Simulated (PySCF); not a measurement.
# FeF₆: ligand-field states

Aim: compute the ligand-field states of FeF₆.

Programs: PySCF 2.14.0, with routines of our own; each step states its level. All values are computed. Atoms count from 0.

## 1. The starting structure

7 atoms, charge 0, states of the metal's open shell are computed; geometry from: model geometry, bond lengths from ionic radii.

## 2. Ligand-field states: state-averaged CASSCF

Job settings and geometry (Å):

```
{"job": {"kind": "lf", "basis": {"metal": "x2c-TZVPall", "ligand": "x2c-SVPall"}, "nevpt": true}, "charge": 0, "metal": "Fe", "open_shell": "d2"}
Fe     0.000000     0.000000     0.000000
F      1.180868    -0.681775     0.964175
F      0.000000     1.363549     0.964175
F     -1.180868    -0.681775     0.964175
F      1.180868     0.681775    -0.964175
F     -1.180868     0.681775    -0.964175
F     -0.000000    -1.363549    -0.964175
```

Level: state-averaged CASSCF of the metal d shell, SC-NEVPT2 on the averaged canonical orbitals, state-interaction spin-orbit coupling.

Started as:

```
> OMP_NUM_THREADS=1 python lf_run.py task.json out
```

The driver reads the jobs from task.json and runs them one after another.

The log of the run:

```text
basis functions 132, electrons 80, active (2e, 5o)
stage 1: DIIS on the effective Fock matrix, level shift 0.30
cycle   1  E = -1861.6144739281  dE = -1.862e+03  max|g| = 2.236e+00
cycle   2  E = -1864.9082064146  dE = -3.294e+00  max|g| = 7.428e-01
cycle   3  E = -1864.4377866332  dE =  4.704e-01  max|g| = 1.551e+00
cycle   4  E = -1863.9926584362  dE =  4.451e-01  max|g| = 1.357e+00
cycle   5  E = -1862.2738745195  dE =  1.719e+00  max|g| = 1.277e+00
cycle   6  E = -1862.7495568465  dE = -4.757e-01  max|g| = 1.460e+00
cycle   7  E = -1862.4162954225  dE =  3.333e-01  max|g| = 1.233e+00
cycle   8  E = -1863.9936162813  dE = -1.577e+00  max|g| = 1.257e+00
cycle   9  E = -1863.5903472145  dE =  4.033e-01  max|g| = 1.472e+00
cycle  10  E = -1863.9228282919  dE = -3.325e-01  max|g| = 1.354e+00
cycle  11  E = -1863.0207572653  dE =  9.021e-01  max|g| = 2.167e+00
cycle  12  E = -1862.0100103865  dE =  1.011e+00  max|g| = 2.686e+00
cycle  13  E = -1861.9207251548  dE =  8.929e-02  max|g| = 2.791e+00
cycle  14  E = -1861.1502674715  dE =  7.705e-01  max|g| = 2.969e+00
cycle  15  E = -1861.6743020551  dE = -5.240e-01  max|g| = 2.889e+00
stage 2: quasi-Newton rotations from the point of smallest gradient
cycle  17  E = -1865.7011707286  dE = -7.930e-01  max|g| = 9.219e-01
cycle  18  E = -1866.4413997550  dE = -7.402e-01  max|g| = 7.196e-01
cycle  20  E = -1867.1271883526  dE = -6.858e-01  max|g| = 1.819e-01
cycle  21  E = -1867.1746979849  dE = -4.751e-02  max|g| = 5.944e-02
cycle  23  E = -1867.1770141116  dE = -2.316e-03  max|g| = 4.953e-02
cycle  24  E = -1867.1777347423  dE = -7.206e-04  max|g| = 5.328e-02
cycle  25  E = -1867.1793170828  dE = -1.582e-03  max|g| = 5.900e-03
cycle  26  E = -1867.1793363134  dE = -1.923e-05  max|g| = 2.261e-03
cycle  27  E = -1867.1793516072  dE = -1.529e-05  max|g| = 1.332e-03
cycle  28  E = -1867.1793543308  dE = -2.724e-06  max|g| = 5.451e-04
cycle  29  E = -1867.1793547813  dE = -4.506e-07  max|g| = 6.942e-05
cycle  30  E = -1867.1793547903  dE = -9.007e-09  max|g| = 1.478e-05
cycle  31  E = -1867.1793547906  dE = -2.801e-10  max|g| = 2.831e-06
converged average energy = -1867.1793547906

 mult deg   label        CASSCF/cm-1   NEVPT2/cm-1
   3   3   3T1g                0.0           0.0
   1   2   1Eg             13565.7       10521.8
   1   3   1T2g            12162.5       11165.6
   1   1   1A1g            30138.2       24040.7
   3   3   3T2g            31663.9       39939.5
   3   3   3T1g            42663.4       43238.1
   1   3   1T2g            41990.7       47004.1
   1   3   1T1g            47558.4       48414.4
   3   1   3A2g            67842.6       68761.5
   1   2   1Eg             81984.8       71711.6
   1   1   1A1g            97366.3       73269.7

spin-orbit levels / cm-1
      0.00  x2  3T1g 1.00
      5.34  x3  3T1g 1.00
    518.14  x3  3T1g 1.00
    757.89  x1  3T1g 1.00
  10798.69  x2  1Eg 1.00
  11436.61  x3  1T2g 1.00
  24315.12  x1  1A1g 1.00
  39990.48  x1  3T2g 1.00
  40092.17  x3  3T2g 1.00
  40299.03  x2  3T2g 0.99
  40306.06  x3  3T2g 1.00
  43224.66  x1  3T1g 1.00
  43372.58  x3  3T1g 1.00
  43637.23  x3  3T1g 0.99
  43674.65  x2  3T1g 0.99
  47297.84  x3  1T2g 0.99
  48698.86  x3  1T1g 1.00
  69045.21  x3  3A2g 1.00
  71993.28  x2  1Eg 1.00
  73554.48  x1  1A1g 1.00
```

It took 5.3 s on 1 thread of AMD EPYC 9R45, shared host; peak memory 0.31 GiB.

Warnings kept with the result: an active orbital is not mainly the metal shell.

An active orbital is only 55 % metal, under the run's own bar for a metal shell, so levels, ζ, ground spin and magnetism of this run may not be those of the metal's shell and are not read here.

## 3. Ligand-field states: state-averaged CASSCF (polar angle and twist at [50, 60]°)

Job settings and geometry (Å):

```
{"job": {"kind": "lf", "basis": {"metal": "x2c-TZVPall", "ligand": "x2c-SVPall"}, "nevpt": true, "reuse": true}, "charge": 0, "metal": "Fe", "open_shell": "d2"}
Fe     0.000000     0.000000     0.000000
F      1.107901    -0.639647     1.073455
F      0.000000     1.279294     1.073455
F     -1.107901    -0.639647     1.073455
F      1.107901     0.639647    -1.073455
F     -1.107901     0.639647    -1.073455
F     -0.000000    -1.279294    -1.073455
```

With the program's defaults for keys left out, this is: state-averaged CASSCF of the metal d shell, SC-NEVPT2 on the averaged canonical orbitals, state-interaction spin-orbit coupling.

The log of the run:

```text
basis functions 132, electrons 80, active (2e, 5o)
start from the orbitals of the previous structure
stage 1: DIIS on the effective Fock matrix, level shift 0.30
cycle   1  E = -1865.2579814566  dE = -1.865e+03  max|g| = 2.209e+00
cycle   2  E = -1867.0380966314  dE = -1.780e+00  max|g| = 4.872e-01
cycle   3  E = -1866.9998073684  dE =  3.829e-02  max|g| = 6.382e-01
cycle   4  E = -1866.8701423395  dE =  1.297e-01  max|g| = 7.090e-01
cycle   5  E = -1866.0920006618  dE =  7.781e-01  max|g| = 1.686e+00
cycle   6  E = -1865.2416380592  dE =  8.504e-01  max|g| = 2.370e+00
cycle   7  E = -1864.7965643350  dE =  4.451e-01  max|g| = 2.671e+00
cycle   8  E = -1865.0687118816  dE = -2.721e-01  max|g| = 2.460e+00
cycle   9  E = -1865.1326855863  dE = -6.397e-02  max|g| = 2.375e+00
cycle  10  E = -1865.2569952337  dE = -1.243e-01  max|g| = 2.226e+00
...
cycle  31  E = -1867.1533484124  dE = -1.209e-05  max|g| = 1.008e-03
cycle  32  E = -1867.1533509931  dE = -2.581e-06  max|g| = 4.086e-04
cycle  33  E = -1867.1533514127  dE = -4.196e-07  max|g| = 4.051e-04
cycle  34  E = -1867.1533515764  dE = -1.637e-07  max|g| = 2.213e-04
cycle  35  E = -1867.1533516722  dE = -9.578e-08  max|g| = 7.938e-05
cycle  36  E = -1867.1533516940  dE = -2.182e-08  max|g| = 3.428e-05
cycle  37  E = -1867.1533516964  dE = -2.317e-09  max|g| = 2.384e-05
cycle  38  E = -1867.1533516971  dE = -7.533e-10  max|g| = 1.512e-05
cycle  39  E = -1867.1533516974  dE = -2.851e-10  max|g| = 1.477e-05
cycle  40  E = -1867.1533516974  dE = -2.501e-11  max|g| = 1.327e-05
cycle  41  E = -1867.1533516976  dE = -1.423e-10  max|g| = 2.067e-06
converged average energy = -1867.1533516976

 mult deg   label        CASSCF/cm-1   NEVPT2/cm-1
   3   2   3Eg                 0.0           0.0
   3   1   3A2g              -70.7        1144.6
   1   2   1Eg             13529.1       11033.0
   1   1   1A1g            12973.0       11447.3
   1   2   1Eg             11838.9       11875.1
   1   1   1A1g            30352.7       24850.7
   3   2   3Eg             32186.7       41423.5
   3   1   3A1g            31476.9       41581.2
   3   1   3A2g            42132.6       44371.5
   3   2   3Eg             43162.8       44863.2
   1   2   1Eg             42365.2       48216.6
   1   1   1A1g            42053.0       48255.3
   1   2   1Eg             47681.9       49726.8
   1   1   1A2g            47771.0       49839.1
   3   1   3A2g            69201.0       69614.0
   1   2   1Eg             83262.6       72167.5
   1   1   1A1g            98507.9       73166.6

spin-orbit levels / cm-1
      0.00  x2  3Eg 1.00
    227.93  x1  3Eg 0.96 3A2g 0.04
    227.96  x1  3Eg 0.96 3A2g 0.04
    438.81  x1  3Eg 0.89 3A2g 0.10
    561.36  x1  3Eg 1.00
   1473.69  x2  3A2g 0.96 3Eg 0.04
   1529.10  x1  3A2g 0.89 3Eg 0.10
  11328.75  x1  1Eg 1.00
  11328.81  x1  1Eg 1.00
  11739.60  x1  1A1g 1.00
  12164.42  x1  1Eg 1.00
  12164.44  x1  1Eg 1.00
  25143.73  x1  1A1g 1.00
  41525.93  x1  3Eg 0.86 3A1g 0.14
  41576.39  x1  3Eg 1.00
  41655.14  x1  3Eg 0.81 3A1g 0.19
  41655.16  x1  3Eg 0.81 3A1g 0.19
  41830.63  x2  3Eg 1.00
  41889.23  x2  3A1g 0.80 3Eg 0.19
  41914.95  x1  3A1g 0.86 3Eg 0.14
  44571.20  x1  3A2g 0.83 3Eg 0.16
  44642.71  x2  3A2g 0.92 3Eg 0.07
  45011.49  x1  3Eg 1.00
  45079.37  x1  3Eg 0.83 3A2g 0.16
  45189.98  x1  3Eg 0.92 3A2g 0.07
  45190.05  x1  3Eg 0.92 3A2g 0.07
  45297.26  x2  3Eg 0.99
  48533.37  x1  1Eg 0.99
  48533.40  x1  1Eg 0.99
  48568.10  x1  1A1g 0.99
```

Wall time 5.2 s (1 thread of AMD EPYC 9R45, shared host); peak memory 0.31 GiB.

Warnings kept with the result: an active orbital is not mainly the metal shell.

An active orbital is only 54 % metal, under the run's own bar for a metal shell, so levels, ζ, ground spin and magnetism of this run may not be those of the metal's shell and are not read here.

## 4. Ligand-field states: state-averaged CASSCF (polar angle and twist at [59, 60]°)

Job settings and geometry (Å):

```
{"job": {"kind": "lf", "basis": {"metal": "x2c-TZVPall", "ligand": "x2c-SVPall"}, "nevpt": true, "reuse": true}, "charge": 0, "metal": "Fe", "open_shell": "d2"}
Fe     0.000000     0.000000     0.000000
F      1.239689    -0.715735     0.860114
F      0.000000     1.431469     0.860114
F     -1.239689    -0.715735     0.860114
F      1.239689     0.715735    -0.860114
F     -1.239689     0.715735    -0.860114
F     -0.000000    -1.431469    -0.860114
```

Method: state-averaged CASSCF of the metal d shell, SC-NEVPT2 on the averaged canonical orbitals, state-interaction spin-orbit coupling.

The log of the run:

```text
basis functions 132, electrons 80, active (2e, 5o)
start from the orbitals of the previous structure
stage 1: DIIS on the effective Fock matrix, level shift 0.30
cycle   1  E = -1861.9855772629  dE = -1.862e+03  max|g| = 3.402e+00
cycle   2  E = -1864.6575785311  dE = -2.672e+00  max|g| = 1.164e+00
cycle   3  E = -1864.2545219881  dE =  4.031e-01  max|g| = 1.948e+00
cycle   4  E = -1864.1271546844  dE =  1.274e-01  max|g| = 1.634e+00
cycle   5  E = -1864.7866599342  dE = -6.595e-01  max|g| = 1.741e+00
cycle   6  E = -1862.4939328984  dE =  2.293e+00  max|g| = 2.949e+00
cycle   7  E = -1861.3417642332  dE =  1.152e+00  max|g| = 3.588e+00
cycle   8  E = -1862.9199315752  dE = -1.578e+00  max|g| = 3.504e+00
cycle   9  E = -1864.7997486587  dE = -1.880e+00  max|g| = 2.706e+00
cycle  10  E = -1866.0527779624  dE = -1.253e+00  max|g| = 1.694e+00
cycle  11  E = -1866.7331570647  dE = -6.804e-01  max|g| = 8.859e-01
cycle  12  E = -1866.9950016546  dE = -2.618e-01  max|g| = 3.411e-01
cycle  13  E = -1867.0634552981  dE = -6.845e-02  max|g| = 1.139e-01
cycle  14  E = -1867.0613545102  dE =  2.101e-03  max|g| = 2.707e-01
cycle  15  E = -1866.9773336574  dE =  8.402e-02  max|g| = 5.621e-01
stage 2: quasi-Newton rotations from the point of smallest gradient
cycle  18  E = -1867.0720184922  dE = -8.563e-03  max|g| = 6.276e-02
cycle  19  E = -1867.0882847843  dE = -1.627e-02  max|g| = 6.266e-02
cycle  20  E = -1867.1161231942  dE = -2.784e-02  max|g| = 8.839e-02
cycle  22  E = -1867.1258473393  dE = -9.724e-03  max|g| = 1.119e-01
cycle  24  E = -1867.1316506147  dE = -5.803e-03  max|g| = 2.292e-01
cycle  25  E = -1867.1483431348  dE = -1.669e-02  max|g| = 5.939e-02
cycle  26  E = -1867.1541684997  dE = -5.825e-03  max|g| = 3.588e-02
cycle  27  E = -1867.1587370183  dE = -4.569e-03  max|g| = 3.354e-02
cycle  28  E = -1867.1595870534  dE = -8.500e-04  max|g| = 1.165e-02
cycle  29  E = -1867.1598775471  dE = -2.905e-04  max|g| = 6.567e-03
cycle  30  E = -1867.1599403462  dE = -6.280e-05  max|g| = 3.418e-03
cycle  31  E = -1867.1599804447  dE = -4.010e-05  max|g| = 1.972e-03
cycle  32  E = -1867.1599879613  dE = -7.517e-06  max|g| = 7.739e-04
cycle  33  E = -1867.1599901176  dE = -2.156e-06  max|g| = 5.078e-04
cycle  34  E = -1867.1599906831  dE = -5.656e-07  max|g| = 2.712e-04
cycle  35  E = -1867.1599910465  dE = -3.633e-07  max|g| = 1.735e-04
cycle  36  E = -1867.1599911251  dE = -7.858e-08  max|g| = 6.269e-05
cycle  37  E = -1867.1599911424  dE = -1.738e-08  max|g| = 3.529e-05
cycle  38  E = -1867.1599911469  dE = -4.430e-09  max|g| = 1.492e-05
cycle  39  E = -1867.1599911479  dE = -9.950e-10  max|g| = 6.060e-06
converged average energy = -1867.1599911479

 mult deg   label        CASSCF/cm-1   NEVPT2/cm-1
   3   1   3A2g                0.0           0.0
   3   2   3Eg               291.0        1642.1
   1   2   1Eg             13718.1       11742.8
   1   2   1Eg             12740.6       12023.6
   1   1   1A1g            11797.5       12937.4
   1   1   1A1g            30437.5       25422.8
   3   1   3A1g            32488.5       41661.5
   3   2   3Eg             31891.4       41930.2
   3   2   3Eg             42764.1       44997.2
   3   1   3A2g            43344.4       45256.9
   1   1   1A1g            42727.9       48438.9
   1   2   1Eg             42284.7       48806.9
   1   2   1Eg             47997.1       50167.2
   1   1   1A2g            47557.5       50173.6
   3   1   3A2g            69045.3       70218.1
   1   2   1Eg             83099.0       72894.8
   1   1   1A1g            98365.1       74043.2

spin-orbit levels / cm-1
      0.00  x1  3A2g 0.96 3Eg 0.04
     28.75  x2  3A2g 0.97
   1486.27  x2  3Eg 1.00
   1758.97  x2  3Eg 0.97
   1942.07  x1  3Eg 1.00
   2000.56  x1  3Eg 0.96 3A2g 0.04
  11831.65  x1  1Eg 1.00
  11831.66  x1  1Eg 1.00
  12107.77  x1  1Eg 1.00
  12107.78  x1  1Eg 1.00
  13020.00  x1  1A1g 1.00
  25509.26  x1  1A1g 1.00
  41640.09  x1  3A1g 0.75 3Eg 0.25
  41691.24  x2  3A1g 0.87 3Eg 0.13
  41914.12  x1  3Eg 1.00
  42014.25  x1  3Eg 0.75 3A1g 0.25
  42041.22  x2  3Eg 0.87 3A1g 0.12
  42078.72  x2  3Eg 0.99
  44858.81  x1  3Eg 0.85 3A2g 0.15
  44951.77  x1  3Eg 1.00
  45027.20  x2  3Eg 0.82 3A2g 0.18
  45213.97  x2  3Eg 0.98
  45409.98  x1  3A2g 0.84 3Eg 0.15
  45410.10  x2  3A2g 0.81 3Eg 0.18
  48549.23  x1  1A1g 0.99
  48913.59  x1  1Eg 0.99
  48913.60  x1  1Eg 0.99
  50263.37  x2  1Eg 1.00
  50271.25  x1  1A2g 1.00
  70312.40  x1  3A2g 1.00
```

It took 5 s on 1 thread of AMD EPYC 9R45, shared host; peak memory 0.31 GiB.

Warnings kept with the result: an active orbital is not mainly the metal shell.

An active orbital is only 55 % metal, under the run's own bar for a metal shell, so levels, ζ, ground spin and magnetism of this run may not be those of the metal's shell and are not read here.

## 5. Ligand-field states: state-averaged CASSCF (polar angle and twist at [54.7356, 45]°)

Job settings and geometry (Å):

```
{"job": {"kind": "lf", "basis": {"metal": "x2c-TZVPall", "ligand": "x2c-SVPall"}, "nevpt": true, "reuse": true}, "charge": 0, "metal": "Fe", "open_shell": "d2"}
Fe     0.000000     0.000000     0.000000
F      1.259755    -0.521808     0.964175
F     -0.177979     1.351884     0.964175
F     -1.081776    -0.830076     0.964175
F      1.259755     0.521808    -0.964175
F     -1.081776     0.830076    -0.964175
F     -0.177979    -1.351884    -0.964175
```

Method: state-averaged CASSCF of the metal d shell, SC-NEVPT2 on the averaged canonical orbitals, state-interaction spin-orbit coupling.

The log of the run:

```text
basis functions 132, electrons 80, active (2e, 5o)
start from the orbitals of the previous structure
stage 1: DIIS on the effective Fock matrix, level shift 0.30
cycle   1  E = -1862.8897634485  dE = -1.863e+03  max|g| = 1.811e+00
cycle   2  E = -1864.9461971276  dE = -2.056e+00  max|g| = 1.247e+00
cycle   3  E = -1864.2218750623  dE =  7.243e-01  max|g| = 1.851e+00
cycle   4  E = -1865.7792048741  dE = -1.557e+00  max|g| = 1.118e+00
cycle   5  E = -1865.9692015264  dE = -1.900e-01  max|g| = 1.015e+00
cycle   6  E = -1866.3463988755  dE = -3.772e-01  max|g| = 6.403e-01
cycle   7  E = -1866.7335989279  dE = -3.872e-01  max|g| = 1.864e-01
cycle   8  E = -1866.9319329426  dE = -1.983e-01  max|g| = 1.293e-01
cycle   9  E = -1867.0438968509  dE = -1.120e-01  max|g| = 1.756e-01
cycle  10  E = -1867.0618264503  dE = -1.793e-02  max|g| = 2.804e-01
...
cycle  30  E = -1867.1826201198  dE = -9.895e-07  max|g| = 3.484e-04
cycle  31  E = -1867.1826204600  dE = -3.401e-07  max|g| = 3.331e-04
cycle  32  E = -1867.1826206023  dE = -1.423e-07  max|g| = 1.727e-04
cycle  33  E = -1867.1826206698  dE = -6.748e-08  max|g| = 1.157e-04
cycle  34  E = -1867.1826206926  dE = -2.279e-08  max|g| = 1.175e-04
cycle  35  E = -1867.1826207098  dE = -1.723e-08  max|g| = 4.922e-05
cycle  36  E = -1867.1826207135  dE = -3.670e-09  max|g| = 5.661e-05
cycle  37  E = -1867.1826207159  dE = -2.429e-09  max|g| = 5.247e-05
cycle  38  E = -1867.1826207185  dE = -2.621e-09  max|g| = 2.338e-05
cycle  39  E = -1867.1826207199  dE = -1.421e-09  max|g| = 1.027e-05
cycle  40  E = -1867.1826207201  dE = -1.282e-10  max|g| = 9.614e-06
converged average energy = -1867.1826207201

 mult deg   label        CASSCF/cm-1   NEVPT2/cm-1
   3   2   3E                  0.0           0.0
   1   1   1A1             12672.5        7883.3
   3   1   3A2              2347.8        9742.0
   1   2   1E              12082.1       12479.7
   1   2   1E              14720.9       15988.3
   1   1   1A1             29687.7       24644.1
   3   2   3E              30022.2       37278.6
   3   1   3A1             31823.1       40631.0
   3   2   3E              40582.5       42407.2
   1   2   1E              40766.4       43790.2
   3   1   3A2             41285.3       44095.0
   1   1   1A1             42126.6       46377.9
   1   2   1E              46880.6       47518.4
   1   1   1A2             49919.2       49259.7
   3   1   3A2             63456.6       66615.7
   1   2   1E              77564.5       70337.4
   1   1   1A1             93537.5       73320.5

spin-orbit levels / cm-1
      0.00  x2  3E 1.00
    245.20  x1  3E 1.00
    245.23  x1  3E 1.00
    485.30  x1  3E 1.00
    505.18  x1  3E 1.00
   8104.49  x1  1A1 0.98
   9986.93  x2  3A2 0.99
  10035.26  x1  3A2 0.98
  12748.38  x1  1E 0.99
  12748.41  x1  1E 0.99
  16249.70  x1  1E 1.00
  16249.72  x1  1E 1.00
  24909.19  x1  1A1 1.00
  37436.20  x1  3E 1.00
  37441.91  x1  3E 1.00
  37530.55  x1  3E 1.00
  37530.58  x1  3E 1.00
  37626.87  x2  3E 1.00
  40879.23  x2  3A1 0.99
  40889.06  x1  3A1 0.99
  42495.20  x1  3E 0.99
  42520.17  x1  3E 1.00
  42654.90  x1  3E 0.99
  42654.93  x1  3E 0.99
  42798.56  x2  3E 0.97
  44042.58  x1  1E 0.85 3A2 0.13
  44042.59  x1  1E 0.85 3A2 0.13
  44349.10  x1  3A2 0.98
  44428.22  x1  3A2 0.86 1E 0.12
  44428.23  x1  3A2 0.86 1E 0.12
```

Run time: 5.2 s. Hardware: 1 thread of AMD EPYC 9R45, shared host; peak memory 0.31 GiB.

Warnings kept with the result: an active orbital is not mainly the metal shell.

An active orbital is only 56 % metal, under the run's own bar for a metal shell, so levels, ζ, ground spin and magnetism of this run may not be those of the metal's shell and are not read here.

[end of part 1 of 2]
